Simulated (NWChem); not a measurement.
**Correlation energy of bromotrifluoromethane (CBrF$_{3}$)**

```
C
F 1 1.3178
F 1 1.3178 2 108.95
F 1 1.3178 2 108.95 3 -118.74
Br 1 1.9311 2 109.99 3 120.63
```
Charge 0, spin multiplicity 1.

The numbers come from NWChem runs, not from measurements. Structure: optimised with PBE0/def2-SVP, a minimum by its harmonic frequencies.

Basis set: 6-31G*. Each correlation energy counts from its own Hartree-Fock reference.

The Hamiltonian is non-relativistic. The correlated methods keep 13 core orbitals frozen. The Pople sets run with spherical d functions. Coupled-cluster values serve here as a point of comparison, not as the truth.

| method | correlation energy (mHa) |
|---|---|
| CCSD(T) | -908.2 |
| SCS-MP2 | (withheld) |
| CCSD+T(CCSD) | (withheld) |
| CCSD | -888.3 |
| MP2 | (withheld) |

**Question.** Fill in the missing entries.

**Answer.** 
- SCS-MP2, correlation energy (mHa): -834.0
- CCSD+T(CCSD), correlation energy (mHa): -910.6
- MP2, correlation energy (mHa): -884.3
